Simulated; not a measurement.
**SnGeSe2: one candidate of a structure search**

Aim: relax a trial structure of SnGeSe2 and see where it ends.

Computed with an electronic-structure code (DFT PBE, scalar-relativistic, plane waves, PAW, unless a step's input says otherwise).

1 further run of the same task is left out (it didn't finish).

## (1) Starting point

Symmetry: Amm2, No. 38, orthorhombic system. The conventional cell has a = 4.250 Å, b = 4.242 Å, c = 11.521 Å, α = 90.00°, β = 90.00°, γ = 90.00°. Sn (site symmetry mm2) has 5 Se at 2.72 to 3.02 Å as nearest neighbours. Around Ge (site symmetry mm2) lie 5 Se at 2.72 to 3.02 Å. Se (site symmetry mm2) is surrounded by 1 Sn at 2.72 Å and 4 Ge at 3.02 Å. Se (site symmetry mm2) has 1 Ge at 2.72 Å and 4 Sn at 3.02 Å as nearest neighbours.

As a file:

```cif
data_structure
_symmetry_space_group_name_H-M 'Amm2'
_symmetry_Int_Tables_number 38
_cell_length_a 4.2502
_cell_length_b 4.2423
_cell_length_c 11.5212
_cell_angle_alpha 90.000
_cell_angle_beta 90.000
_cell_angle_gamma 90.000
_cell_volume 207.74
loop_
_atom_site_label
_atom_site_type_symbol
_atom_site_symmetry_multiplicity
_atom_site_Wyckoff_symbol
_atom_site_fract_x
_atom_site_fract_y
_atom_site_fract_z
_atom_site_occupancy
Sn1 Sn 2 a 0.00000 0.00000 0.38000 1
Ge1 Ge 2 b 0.50000 0.50000 0.12000 1
Se1 Se 2 a 0.00000 0.00000 0.14400 1
Se2 Se 2 b 0.50000 0.50000 0.35600 1
```

The start is an ordering of an alloy on its end members' structure types: elements ordered on the sites of the SnSe type, Ge/Sn on Sn (Amm2, No. 38).

## (2) The guess as it stands, on a coarse mesh

input.yaml reads:

```yaml
crystal:
  lattice:
    - [4.250209, 0.0, 0.0]
    - [0.0, 2.12116735, 5.76061809]
    - [0.0, -2.12116735, 5.76061809]
  atoms:
    - { symbol: Sn, position: [0.0, 0.62, 0.62] }
    - { symbol: Ge, position: [0.5, 0.38, 0.38] }
    - { symbol: Se, position: [0.0, 0.85600001, 0.85600001] }
    - { symbol: Se, position: [0.5, 0.14399999, 0.14399999] }
basis:
  ecutwfc: 420
kpoints:
  mp_grid: { grid: [4, 4, 4] }
hamiltonian:
  xc: pbe
scf:
  occupations: { method: gaussian, width: 0.1 }
  lower_state_search: "off"
output:
  forces: true
  stress: true
  eigenvalues: true
```

Command:

```console
$ dft run input.yaml --threads 1 --pin off --max-ram 2560MiB --backend cpu --events-out ev --progress --plain --runs-dir out
```

The log of the run, cut to the lines that bear on the results:

```text
Warning: RAYON_NUM_THREADS=1 ignored (pool sized by the plan → 1); use --threads N
[...]
Pseudopotentials: kind: paw
Pseudopotential: Sn, paw, valence charge 14, recommended cutoff 420 eV (normal), Sn.paw
Pseudopotential: Ge, paw, valence charge 14, recommended cutoff 420 eV (normal), Ge.paw
Pseudopotential: Se, paw, valence charge 16, recommended cutoff 420 eV (normal), Se.paw
Functional definition: PBE
[...]
Crystal: 4 atoms, lattice volume = 103.869 Å³
Basis set: ecut = 420 eV, 2023 PW (Γ), exchange–correlation on 60×90×90 points (8 copies of the dense FFT grid, shifted against one another)
Bands: 36, of which v1, the nominal top of the filled ones, is band 30 counted from 1 (29 counted from 0)
Symmetry: 4 space group operations
Space group: Amm2 (ITA 38), of the structure as read, at distance tolerance 4.7e-5 Å
k-points: 21 of 64 (time reversal used)
[...]
SCF iter   1: F=—  HF=-21258.407226 eV  |F-HF|=—  |Δ(HF+E_count)|=         —  Δρ=1.33e-3  dr2=3.77e-3  ethr=1.77e-3  ⟨swp⟩=7.0  Hψ=3012  notcnv=0
[...]
SCF iter   7: F=-21258.405638 eV  HF=-21258.405638 eV  |F-HF|=4.25e-9  |Δ(HF+E_count)|=   1.29e-7  Δρ=3.35e-6  dr2=1.07e-8  ethr=1.67e-10  ⟨swp⟩=6.7  Hψ=2960  notcnv=0
[...]
SCF converged after 7 iterations
Free energy (F): -21258.405638 eV
[...]
E sigma→0 (E₀):  -21258.405513 eV
Entropy (-TS):   -0.000250 eV (-0.063 meV/atom)
Fermi energy:    8.232805 eV
[...]
--- Forces (eV/Å), atoms counted from 1 ---
  atom   1  Sn     0.00000000     0.00000000     0.05428749
  atom   2  Ge     0.00000000     0.00000000    -0.93473877
  atom   3  Se     0.00000000     0.00000000     0.22150849
  atom   4  Se     0.00000000     0.00000000     0.65892518
[...]
--- Stress (GPa, compression-positive) ---
       -2.745417       0.000000       0.000000
        0.000000      -2.590028       0.000000
        0.000000       0.000000      -2.123142
  P = ⅓ Tr σ = -2.4862 GPa (-24.862 kbar)
--- Band table (eV; the first three rows and the last of 21) ---
[...]
```

Run time: 4.7 s. Hardware: 1 thread of Intel Xeon Platinum 8488C (Sapphire Rapids), shared host; peak memory 0.44 GiB.

From the probe: pressure -2.5 GPa, largest force 0.93 eV/Å, gap on this mesh 0.28 eV. A cheap, loose relaxation comes first.

## (3) Coarse relaxation

input.yaml, as its differences from that of step 2:

```diff
@@ -23 +23,6 @@
   eigenvalues: true
+relax:
+  adjacent_minimum: "off"
+  f_tol: 0.04
+  max_steps: 70
+  cell: { stress_tol: 0.4 }
```

Command:

```console
$ dft run input.yaml --threads 1 --pin off --max-ram 2560MiB --backend cpu --events-out ev --progress --plain --runs-dir out
```

The log of the run:

```text
Warning: RAYON_NUM_THREADS=1 ignored (pool sized by the plan → 1); use --threads N
Engine: dft, x86_64-unknown-linux-gnu
[... 5 set-up lines as earlier in the session ...]
  parameter kappa = 0.804
  parameter beta = 0.06672455060314922
  exchange = pbe_x(kappa = kappa, mu = beta*pi^2/3)
  correlation = pbe_c(beta = beta)
Crystal: 4 atoms, lattice volume = 103.869 Å³
Basis set: ecut = 420 eV, 2023 PW (Γ), exchange–correlation on 60×90×90 points (8 copies of the dense FFT grid, shifted against one another)
Bands: 36, of which v1, the nominal top of the filled ones, is band 30 counted from 1 (29 counted from 0)
[... 2 set-up lines as earlier in the session ...]
k-points: 21 of 64 (time reversal used)
Non-local potential: Sn, projectors of the file, l = 0: 2, l = 1: 2, l = 2: 2, l = 3: 2
Non-local potential: Ge, projectors of the file, l = 0: 2, l = 1: 2, l = 2: 3, l = 3: 1
Non-local potential: Se, projectors of the file, l = 0: 2, l = 1: 2, l = 2: 3, l = 3: 1
PAW form: soft (Blöchl's): semilocal exchange-correlation on the pseudo side does not see the compensation charge
PAW one-centre angular grid: Sn, 590 points (default); XC on 64 Gauss nodes
PAW one-centre angular grid: Ge, 590 points (default); XC on 64 Gauss nodes
PAW one-centre angular grid: Se, 590 points (default); XC on 64 Gauss nodes
Initial density: superposition of atomic densities (neutral atoms: chi_scale 0, normalization atom), corrected by the library's trained network
Initial wavefunctions: pseudopotential atomic-orbital guess
Functional: x = pbe(κ = 0.804, μ = 0.2195149727645171), c = pbe(β = 0.06672455060314922)
SCF iter   1: F=—  HF=-21258.407226 eV  |F-HF|=—  |Δ(HF+E_count)|=         —  Δρ=1.33e-3  dr2=3.77e-3  ethr=1.77e-3  ⟨swp⟩=7.0  Hψ=3012  notcnv=0
preconditioner: auto → Resta (q_TF=auto, 2.490 Å⁻¹)  ε∞=4.6  [insulator: Δε(μ)=0.306 eV  Ē_g=8.543 eV  σ=0.100 eV  W_gap=0.97  n_scr=26 (ndim 8)  ℏωp=16.3 eV  f_vac=0.002  D(μ)=0.03/eV (n_scr^D=0)  ε∞_Penn≈4.6]
SCF iter   2: F=—  HF=-21258.405516 eV  |F-HF|=—  |Δ(HF+E_count)|=   1.71e-3  Δρ=7.18e-4  dr2=8.55e-4  ethr=6.28e-6  ⟨swp⟩=2.0  Hψ=1548  notcnv=0
SCF iter   3: F=—  HF=-21258.405621 eV  |F-HF|=—  |Δ(HF+E_count)|=   1.06e-4  Δρ=2.89e-4  dr2=1.22e-4  ethr=1.42e-6  ⟨swp⟩=2.0  Hψ=1354  notcnv=0
SCF iter   4: F=—  HF=-21258.405630 eV  |F-HF|=—  |Δ(HF+E_count)|=   8.93e-6  Δρ=1.13e-4  dr2=1.46e-5  ethr=2.03e-7  ⟨swp⟩=2.0  Hψ=1354  notcnv=0
SCF iter   5: F=—  HF=-21258.405638 eV  |F-HF|=—  |Δ(HF+E_count)|=   7.10e-6  Δρ=3.67e-5  dr2=1.61e-6  ethr=2.43e-8  ⟨swp⟩=2.0  Hψ=1039  notcnv=0
SCF iter   6: F=—  HF=-21258.405638 eV  |F-HF|=—  |Δ(HF+E_count)|=   3.12e-8  Δρ=1.36e-5  dr2=2.05e-7  ethr=2.68e-9  ⟨swp⟩=2.0  Hψ=1144  notcnv=0
SCF iter   7: F=-21258.405638 eV  HF=-21258.405638 eV  |F-HF|=4.21e-9  |Δ(HF+E_count)|=   1.29e-7  Δρ=3.35e-6  dr2=1.07e-8  ethr=1.67e-10  ⟨swp⟩=8.6  Hψ=3347  notcnv=0
SCF 1 converged in 7 iterations: F = -21258.405638 eV  dr2 = 1.07e-8
relax step   1: F+E_penalty+E_count = -21258.40563768 eV  Δ(F+E_penalty+E_count) = +0.000e0 eV  max|allowed force component| = 9.347e-1 eV/Å  Δτ_max = 0.0000 Å  P = -2.486 GPa  Ω = 103.869 Å³  (7 SCF iters, dr2 threshold 1.00e-7 eV, accepted)
Crystal: 4 atoms, lattice volume = 100.120 Å³
Basis set: ecut = 420 eV, 1945 PW (Γ), exchange–correlation on 60×90×90 points (8 copies of the dense FFT grid, shifted against one another)
Initial density: handed on by an earlier stage of this run
Initial wavefunctions: those handed on with the density
iter 1 solved again at ethr=1.68e-4 eV; its pass at ethr=3.10e-3 eV (dr2=1.01e-1 eV) is discarded
SCF iter   1: F=—  HF=-21258.584580 eV  |F-HF|=—  |Δ(HF+E_count)|=         —  Δρ=8.46e-3  dr2=1.01e-1  ethr=1.68e-4  ⟨swp⟩=1.0  Hψ=4163  notcnv=0
preconditioner: auto → Resta (q_TF=auto, 2.505 Å⁻¹)  ε∞=4.5  [insulator: Δε(μ)=0.601 eV  Ē_g=8.898 eV  σ=0.100 eV  W_gap=1.00  n_scr=26 (ndim 8)  ℏωp=16.6 eV  f_vac=0.000  D(μ)=0.00/eV (n_scr^D=0)  ε∞_Penn≈4.5]
SCF iter   2: F=—  HF=-21258.561291 eV  |F-HF|=—  |Δ(HF+E_count)|=   2.33e-2  Δρ=4.16e-3  dr2=1.87e-2  ethr=1.68e-4  ⟨swp⟩=2.2  Hψ=1061  notcnv=0
SCF iter   3: F=—  HF=-21258.557185 eV  |F-HF|=—  |Δ(HF+E_count)|=   4.11e-3  Δρ=1.17e-3  dr2=1.47e-3  ethr=3.12e-5  ⟨swp⟩=2.0  Hψ=1215  notcnv=0
SCF iter   4: F=—  HF=-21258.556944 eV  |F-HF|=—  |Δ(HF+E_count)|=   2.41e-4  Δρ=4.19e-4  dr2=2.18e-4  ethr=2.45e-6  ⟨swp⟩=2.0  Hψ=1380  notcnv=0
SCF iter   5: F=—  HF=-21258.556957 eV  |F-HF|=—  |Δ(HF+E_count)|=   1.31e-5  Δρ=1.21e-4  dr2=1.56e-5  ethr=3.63e-7  ⟨swp⟩=2.0  Hψ=1402  notcnv=0
SCF iter   6: F=—  HF=-21258.556964 eV  |F-HF|=—  |Δ(HF+E_count)|=   6.85e-6  Δρ=3.94e-5  dr2=2.15e-6  ethr=2.60e-8  ⟨swp⟩=2.0  Hψ=1382  notcnv=0
SCF iter   7: F=-21258.556965 eV  HF=-21258.556965 eV  |F-HF|=4.65e-8  |Δ(HF+E_count)|=   1.08e-6  Δρ=1.52e-5  dr2=2.03e-7  ethr=6.67e-10  ⟨swp⟩=7.0  Hψ=3520  notcnv=0
SCF 2 converged in 7 iterations: F = -21258.556965 eV  dr2 = 2.03e-7
relax step   2: F+E_penalty+E_count = -21258.55696488 eV  Δ(F+E_penalty+E_count) = -1.513e-1 eV  max|allowed force component| = 1.084e-1 eV/Å  Δτ_max = 0.1945 Å  P = +1.147 GPa  Ω = 100.120 Å³  energy of the carried Pulay correction = +5.091e-4 eV  (7 SCF iters, dr2 threshold 4.00e-7 eV, accepted)
Crystal: 4 atoms, lattice volume = 102.662 Å³
Basis set: ecut = 420 eV, 1985 PW (Γ), exchange–correlation on 60×90×90 points (8 copies of the dense FFT grid, shifted against one another)
iter 1 solved again at ethr=5.56e-6 eV; its pass at ethr=3.10e-3 eV (dr2=3.34e-3 eV) is discarded
SCF iter   1: F=—  HF=-21258.565560 eV  |F-HF|=—  |Δ(HF+E_count)|=         —  Δρ=1.12e-3  dr2=3.29e-3  ethr=5.56e-6  ⟨swp⟩=1.2  Hψ=3868  notcnv=0
preconditioner: auto → Resta (q_TF=auto, 2.495 Å⁻¹)  ε∞=4.5  [insulator: Δε(μ)=0.713 eV  Ē_g=8.805 eV  σ=0.100 eV  W_gap=1.00  n_scr=26 (ndim 8)  ℏωp=16.4 eV  f_vac=0.002  D(μ)=0.00/eV (n_scr^D=0)  ε∞_Penn≈4.5]
SCF iter   2: F=—  HF=-21258.564823 eV  |F-HF|=—  |Δ(HF+E_count)|=   7.37e-4  Δρ=4.37e-4  dr2=4.77e-4  ethr=5.48e-6  ⟨swp⟩=2.0  Hψ=848  notcnv=0
SCF iter   3: F=—  HF=-21258.564722 eV  |F-HF|=—  |Δ(HF+E_count)|=   1.01e-4  Δρ=1.68e-4  dr2=4.07e-5  ethr=7.95e-7  ⟨swp⟩=2.2  Hψ=1268  notcnv=0
SCF iter   4: F=—  HF=-21258.564721 eV  |F-HF|=—  |Δ(HF+E_count)|=   1.99e-7  Δρ=7.64e-5  dr2=9.16e-6  ethr=6.78e-8  ⟨swp⟩=2.0  Hψ=1381  notcnv=0
SCF iter   5: F=—  HF=-21258.564722 eV  |F-HF|=—  |Δ(HF+E_count)|=   9.57e-7  Δρ=2.14e-5  dr2=4.84e-7  ethr=1.53e-8  ⟨swp⟩=2.0  Hψ=1386  notcnv=0
SCF iter   6: F=-21258.564723 eV  HF=-21258.564723 eV  |F-HF|=2.33e-8  |Δ(HF+E_count)|=   3.43e-7  Δρ=8.99e-6  dr2=9.80e-8  ethr=6.67e-10  ⟨swp⟩=5.5  Hψ=3233  notcnv=0
SCF 3 converged in 6 iterations: F = -21258.564723 eV  dr2 = 9.80e-8
relax step   3: F+E_penalty+E_count = -21258.56472270 eV  Δ(F+E_penalty+E_count) = -7.758e-3 eV  max|allowed force component| = 3.497e-2 eV/Å  Δτ_max = 0.0108 Å  P = -0.011 GPa  Ω = 102.662 Å³  energy of the carried Pulay correction = +1.618e-4 eV  (6 SCF iters, dr2 threshold 4.00e-7 eV, accepted)
Initial wavefunctions: pseudopotential atomic-orbital guess (no wavefunctions were taken with the density)
iter 1 solved again at ethr=8.64e-8 eV; its pass at ethr=3.10e-3 eV (dr2=5.18e-5 eV) is discarded
SCF iter   1: F=—  HF=-21258.563173 eV  |F-HF|=—  |Δ(HF+E_count)|=         —  Δρ=3.20e-4  dr2=2.38e-6  ethr=8.64e-8  ⟨swp⟩=3.1  Hψ=4899  notcnv=0
preconditioner: auto → Resta (q_TF=auto, 2.495 Å⁻¹)  ε∞=4.5  [insulator: Δε(μ)=0.696 eV  Ē_g=8.796 eV  σ=0.100 eV  W_gap=1.00  n_scr=26 (ndim 8)  ℏωp=16.4 eV  f_vac=0.002  D(μ)=0.00/eV (n_scr^D=0)  ε∞_Penn≈4.5]
SCF iter   2: F=—  HF=-21258.564231 eV  |F-HF|=—  |Δ(HF+E_count)|=   1.06e-3  Δρ=1.62e-4  dr2=6.19e-7  ethr=3.97e-9  ⟨swp⟩=2.0  Hψ=942  notcnv=0
SCF iter   3: F=—  HF=-21258.564586 eV  |F-HF|=—  |Δ(HF+E_count)|=   3.55e-4  Δρ=1.28e-5  dr2=2.37e-8  ethr=1.03e-9  ⟨swp⟩=2.0  Hψ=1008  notcnv=0
SCF iter   4: F=—  HF=-21258.564588 eV  |F-HF|=—  |Δ(HF+E_count)|=   2.04e-6  Δρ=1.68e-6  dr2=3.85e-9  ethr=4.27e-12  ⟨swp⟩=5.6  Hψ=3321  notcnv=0
SCF iter   5: F=-21258.564588 eV  HF=-21258.564588 eV  |F-HF|=1.12e-9  |Δ(HF+E_count)|=   6.01e-9  Δρ=7.40e-7  dr2=9.14e-10  ethr=4.27e-12  ⟨swp⟩=4.0  Hψ=2678  notcnv=0
SCF 4 converged in 5 iterations: F = -21258.564588 eV  dr2 = 9.14e-10
relax step   4: F+E_penalty+E_count = -21258.56458794 eV  Δ(F+E_penalty+E_count) = +1.348e-4 eV  max|allowed force component| = 3.494e-2 eV/Å  Δτ_max = 0.0000 Å  P = -0.010 GPa  Ω = 102.662 Å³  stress off target by 6.72e-2 GPa  SCF on the basis re-selected at this cell (its energy is not comparable with the rows above)  (5 SCF iters)
basis re-selected at this cell: Δ(F+E_penalty+E_count) = +1.348e-4 eV, ΔP = +0.000 GPa vs the last step (what re-selecting the basis moved, of the pressure what is left beyond the Pulay correction that the steps carried, after the strain that the cell walked since its last selection, with what the two solves' SCF thresholds leave and, on support functions, any second-order correction that the steps lacked; it is no measure of the basis error at this ecutwfc). This SCF's stress stands 6.72e-2 GPa from its target on what of the cell is left free (relax.cell.stress_tol is 4.00e-1 GPa) and its largest allowed force component is 3.49e-2 eV/Å (relax.f_tol is 4.00e-2 eV/Å): within both
SCF converged after 5 iterations
Free energy (F): -21258.564588 eV
Harris-Foulkes:  -21258.564588 eV  (|F-HF|=1.12e-9)
Internal energy: -21258.564588 eV  (E = F + TS)
E sigma→0 (E₀):  -21258.564588 eV
Fermi energy:    8.471500 eV
--- Per-component energies (eV) ---
  E_band       = -1013.245434
  E_kinetic    = 529.738501
  E_local      = -8159.232846  (includes V_loc(G=0)·N_el)
  E_nonlocal   = -810.523624
  E_hartree    = 3999.182399
  E_xc         = -666.282937
  E_vxc        = -355.985868  (∫ρ·V_xc dr)
  E_paw        = -9970.427805  (= ΣΔE_a)
  E_vpaw       = -215.607037  (= ΣTr[D̂ρ^β])
  E_aug_tail   = -0.000824  (compensation charges beyond the density's cutoff)
  E_ewald      = -6181.017452
  E_smearing   = -0.000000  (= −TS)
  E_closure    = 0.000000  (closes the sum)
  Σ components = -21258.564588   (vs F -21258.564588, Δ=0.00e0)
--- Forces (eV/Å), atoms counted from 1 ---
  atom   1  Sn     0.00000000    -0.00000000    -0.00080756
  atom   2  Ge    -0.00000000     0.00000000    -0.03494331
  atom   3  Se    -0.00000000     0.00000000     0.00296265
  atom   4  Se    -0.00000000     0.00000000     0.03278832
  max |Σ_I F_I| component: 9.65e-8 eV/Å
--- Stress (GPa, compression-positive) ---
        0.064048      -0.000000      -0.000000
       -0.000000      -0.027518       0.000000
       -0.000000       0.000000      -0.067218
  P = ⅓ Tr σ = -0.0102 GPa (-0.102 kbar)
--- Band table (eV; the first three rows and the last of 21) ---
  k-point 0: bands = ["-39.1401", "-39.1349", "-39.1343", "-39.1328", "-39.1305", "-38.8571", "-38.8562", "-38.8460", "-38.8450", "-38.8441", "-16.3355", "-16.3333", "-16.2959", "-16.2939", "-16.2935", "-12.9821", "-12.9725", "-12.9434", "-12.9242", "-12.9229", "-5.5290", "-3.8553", "1.4907", "3.1609", "3.4750", "4.8940", "5.2211", "6.2501", "6.7829", "7.7822", "12.0511", "12.3830", "12.6409", "12.6773", "13.0562", "13.5448"]
  k-point 1: bands = ["-39.1401", "-39.1349", "-39.1343", "-39.1328", "-39.1304", "-38.8571", "-38.8561", "-38.8460", "-38.8450", "-38.8441", "-16.3344", "-16.3340", "-16.2952", "-16.2939", "-16.2939", "-12.9775", "-12.9763", "-12.9381", "-12.9255", "-12.9240", "-5.2022", "-3.8842", "0.7633", "1.8346", "4.0726", "5.4129", "6.0013", "7.0177", "7.2718", "7.8099", "10.2802", "10.8490", "11.4639", "11.8885", "12.4153", "12.9887"]
  k-point 2: bands = ["-39.1401", "-39.1349", "-39.1343", "-39.1328", "-39.1303", "-38.8571", "-38.8561", "-38.8460", "-38.8450", "-38.8441", "-16.3348", "-16.3334", "-16.2945", "-16.2943", "-16.2939", "-12.9824", "-12.9713", "-12.9319", "-12.9281", "-12.9238", "-4.6809", "-4.0764", "0.1139", "0.9568", "5.4272", "5.9428", "6.4229", "6.9644", "7.8191", "7.8863", "9.6062", "9.6579", "9.7865", "10.4844", "11.3225", "12.7149"]
  k-point 20: bands = ["-39.1401", "-39.1349", "-39.1343", "-39.1328", "-39.1303", "-38.8571", "-38.8561", "-38.8460", "-38.8450", "-38.8440", "-16.3348", "-16.3334", "-16.2947", "-16.2945", "-16.2935", "-12.9824", "-12.9718", "-12.9308", "-12.9298", "-12.9222", "-4.6436", "-4.0764", "0.0528", "0.5902", "6.3588", "6.3885", "6.8111", "6.9816", "7.5358", "7.5960", "9.3936", "10.0527", "10.2403", "10.6160", "10.7362", "11.0560"]
--- Relaxed structure (3 steps of the walk, 3 accepted, 1 SCFs on fresh bases) ---
  F+E_penalty+E_count = -21258.56458794 eV   max|allowed force component| = 3.494e-2 eV/Å   (the final SCF, on the basis selected at the relaxed cell)
  cell:  # Å, volume = 102.6624 Å³
    - [4.182575801350982, 0.0, 0.0]
    - [0.0, 2.090324197740151, 5.871157708900023]
    - [0.0, -2.090324197740151, 5.871157708900023]
  atoms:
    - { symbol: Sn, position: [0.0, 0.627678100204238, 0.627678100204238] }
    - { symbol: Ge, position: [0.5, 0.36222099376696393, 0.36222099376696393] }
    - { symbol: Se, position: [0.0, 0.861808755878853, 0.861808755878853] }
    - { symbol: Se, position: [0.5, 0.14829215014994554, 0.14829215014994554] }
```

It took 32 s on 1 thread of Intel Xeon Platinum 8488C (Sapphire Rapids), shared host; peak memory 0.47 GiB.

Step by step:

| step | E - E(step 1) (eV/cell) | largest force component (eV/Å) | pressure (GPa) | volume (Å³) |
| --- | --- | --- | --- | --- |
| 1 | 0.0000 | 0.9347 | -2.49 | 103.87 |
| 2 | -0.1513 | 0.1084 | 1.15 | 100.12 |
| 3 | -0.1591 | 0.0350 | -0.01 | 102.66 |
| 4 | -0.1590 | 0.0349 | -0.01 | 102.66 |

Step 1 is the start. Step 4 repeats the geometry before it on a plane-wave basis chosen anew for that cell, so its energy need not be comparable with the rows above.

Lengths and angles in the start's conventional setting:

|  | before | after | change |
| --- | --- | --- | --- |
| a (Å) | 4.250 | 4.183 | -1.6 % |
| b (Å) | 4.242 | 4.181 | -1.5 % |
| c (Å) | 11.521 | 11.742 | +1.9 % |
| volume (Å³/atom) | 25.97 | 25.67 | -1.2 % |
| shortest distance (Å) | 2.719 | 2.512 | -7.6 % |
| space group (0.01 Å) | Amm2 | Amm2 | same |

The run keeps the 4 symmetry operations of the start, so it could not have lowered the symmetry.

(Continued in part 2 of 2.)
